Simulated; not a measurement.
**CH6AlClSi2: energies of removing a hydrogen**

The task is energies of removing a hydrogen, for CH6AlClSi2. SMILES: [AlH2][Si]1(Cl)C[SiH2]1.

Program: the Python package of the program. Level of theory: PBE+D4/def2-SVP. These are calculated values, not measurements.

**1. The system**

Bond lengths: Al1–Si2 2.307 Å, Si2–Cl3 2.066 Å, Si2–C4 1.776 Å, Si2–Si5 2.292 Å, C4–Si5 1.827 Å, Al1–H6 1.652 Å, Al1–H7 1.615 Å, C4–H8 1.143 Å, C4–H9 1.149 Å, Si5–H10 1.435 Å, Si5–H11 1.467 Å. Angles (14 of 21 angles, heavy atoms first): Al1–Si2–Cl3 120.7°, Al1–Si2–C4 112.8°, Al1–Si2–Si5 121.9°, Cl3–Si2–C4 109.3°, Cl3–Si2–Si5 116.8°, C4–Si2–Si5 51.5°, Si2–C4–Si5 79.0°, Si2–Si5–C4 49.5°, Si2–Al1–H6 121.1°, Si2–Al1–H7 122.2°, Si2–C4–H8 113.9°, Si2–C4–H9 116.6°, Si5–C4–H8 112.3°, Si5–C4–H9 117.0°.

The script holds or builds the structure itself.

**2. The script**

Contents of run_bde.py:

```python
'''Cost of removing each kind of hydrogen from CH6AlClSi2, fragments frozen.'''

import dft as az

BASIS_SET = 'def2-SVP'
XC = 'pbe'
VDW = 'd4'


def total_energy(molecule, charge=0, unpaired=0):
    calc = (
        molecule.calculation()
        .basis(gaussian=BASIS_SET)
        .functional(XC, dispersion=VDW)
    )
    if charge:
        calc = calc.charge(charge)
    if unpaired:
        calc = calc.spin('collinear', total=unpaired)
    report = calc.run(threads=1, pin='off').report
    if report['published_state_doubts']:
        print('  doubts:', report['published_state_doubts'])
    return report['free_energy_ev']

GEOMETRY = '''
Al    0.21350    2.31510   -0.12800
Si    0.67180    0.12930    0.44870
Cl    1.84010   -0.30330    2.09690
C    -0.77890   -0.89470    0.47180
Si    0.14020   -1.62350   -0.92840
H    -0.75580    3.26190    0.81650
H     0.75710    2.97580   -1.49750
H    -1.72990   -0.35860    0.13420
H    -0.92770   -1.55700    1.39930
H    -0.25240   -1.17090   -2.23270
H     0.88740   -2.83110   -0.56020
'''

def without(molecule, index):
    rest = az.Crystal.molecule()
    for i, site in enumerate(molecule.cartesian_sites):
        if i != index:
            rest = rest.atom(site.symbol, site.position_ang)
    return rest


def main() -> None:
    geometry = az.Crystal.molecule()
    for line in GEOMETRY.strip().splitlines():
        symbol, *xyz = line.split()
        geometry = geometry.atom(symbol, [float(v) for v in xyz])

    whole = total_energy(geometry, 0)
    hydrogen = total_energy(az.Crystal.molecule().atom('H', (0, 0, 0)), 0, 1)
    print(f'E(molecule) = {whole:.5f} eV, E(H) = {hydrogen:.5f} eV')
    for index in [6, 8, 10]:
        radical = total_energy(without(geometry, index), 0, 1)
        print(f'H{index}: homolysis {23.060548 * (radical + hydrogen - whole):.1f} kcal/mol')
        anion = total_energy(without(geometry, index), -1)
        print(f'H{index}: loss of a proton {23.060548 * (anion - whole):.1f} kcal/mol')


if __name__ == '__main__':
    main()
```

**3. What the engine is handed**

The engine receives this input (first run):

```yaml
crystal:
  periodic: [false, false, false]
  atoms:
    - { symbol: Al, position_ang: [0.2135, 2.3151, -0.128] }
    - { symbol: Si, position_ang: [0.6718, 0.1293, 0.4487] }
    - { symbol: Cl, position_ang: [1.8401, -0.3033, 2.0969] }
    - { symbol: C, position_ang: [-0.7789, -0.8947, 0.4718] }
    - { symbol: Si, position_ang: [0.1402, -1.6235, -0.9284] }
    - { symbol: H, position_ang: [-0.7558, 3.2619, 0.8165] }
    - { symbol: H, position_ang: [0.7571, 2.9758, -1.4975] }
    - { symbol: H, position_ang: [-1.7299, -0.3586, 0.1342] }
    - { symbol: H, position_ang: [-0.9277, -1.557, 1.3993] }
    - { symbol: H, position_ang: [-0.2524, -1.1709, -2.2327] }
    - { symbol: H, position_ang: [0.8874, -2.8311, -0.5602] }
basis:
  gaussian:
    orbitals: def2-SVP
hamiltonian:
  xc: pbe
  dispersion: d4
```

**4. Running it**

Command:

```sh
$ python run_bde.py
```

Standard output:

```text
E(molecule) = -35978.53375 eV, E(H) = -13.56840 eV
H6: homolysis 79.8 kcal/mol
H6: loss of a proton 371.4 kcal/mol
H8: homolysis 101.2 kcal/mol
H8: loss of a proton 368.3 kcal/mol
H10: homolysis 85.4 kcal/mol
H10: loss of a proton 356.4 kcal/mol
```

It took 82 s on 1 thread of AMD EPYC 7R43 (Zen 3), shared host; peak memory 0.28 GiB.

**5. What changed from run to run**

The engine's inputs for some of the other runs:

Run 3, against run 1:

```diff
@@ -10 +9,0 @@
-    - { symbol: H, position_ang: [0.7571, 2.9758, -1.4975] }
@@ -20,0 +20,3 @@
+magnetization:
+  spin_polarized: true
+  initial_magnetization: 1.0
```

Run 6, against run 1:

```diff
@@ -12 +11,0 @@
-    - { symbol: H, position_ang: [-0.9277, -1.557, 1.3993] }
@@ -20,0 +20 @@
+total_charge: -1.0
```

Run 8, against run 1:

```diff
@@ -14 +13,0 @@
-    - { symbol: H, position_ang: [0.8874, -2.8311, -0.5602] }
@@ -20,0 +20 @@
+total_charge: -1.0
```

**6. What the script built**

Run 8 starts from these 10 atoms:

```xyz
10

Al    0.213    2.315   -0.128
Si    0.672    0.129    0.449
Cl    1.840   -0.303    2.097
C    -0.779   -0.895    0.472
Si    0.140   -1.623   -0.928
H    -0.756    3.262    0.817
H     0.757    2.976   -1.498
H    -1.730   -0.359    0.134
H    -0.928   -1.557    1.399
H    -0.252   -1.171   -2.233
```

Lines on the test bed's own set-up are left out of the output.

**7. Run by run**

From the records of these 8 runs:

```
run                 system  unpaired or total moment  energy (eV)  <S²>  SCF cycles  CPU time (s)
  1             CH6AlClSi2                   not set  -35978.5337  0.00          18           6.7
  2                      H                         1     -13.5684  0.75           6          0.08
  3             CH5AlClSi2                         1  -35961.5035  0.75          34            15
  4  CH5AlClSi2, charge -1                   not set  -35962.4277  0.00          30           6.6
  5             CH5AlClSi2                         1  -35960.5748  0.76          25            13
  6  CH5AlClSi2, charge -1                   not set  -35962.5638  0.00          26           6.2
  7             CH5AlClSi2                         1  -35961.2620  0.75          48            22
  8  CH5AlClSi2, charge -1                   not set  -35963.0782  0.00          30           9.8
```

Totals carry meaning only in balanced differences at one level of theory.

**8. Outcome**

| quantity | value |
| --- | --- |
| weakest bond to hydrogen among those tried (homolysis) | H6 (counted from 0), 79.8 kcal/mol |
| easiest loss of a proton among those tried | H10, 356.4 kcal/mol |
| runs compared | 8 |

**Reading.** The fragments aren't relaxed and zero-point energy is left out, so these aren't bond dissociation enthalpies. Losing a bare proton in the gas phase costs far more than homolysis, as charges must be parted. All 8 runs converged (6 to 48 cycles). The geometry is a force-field or estimated start, not a minimum of this method, and the basis set is short of its limit. All parts are taken at fixed geometry, without zero-point energy. Anions want diffuse functions, which this basis lacks.
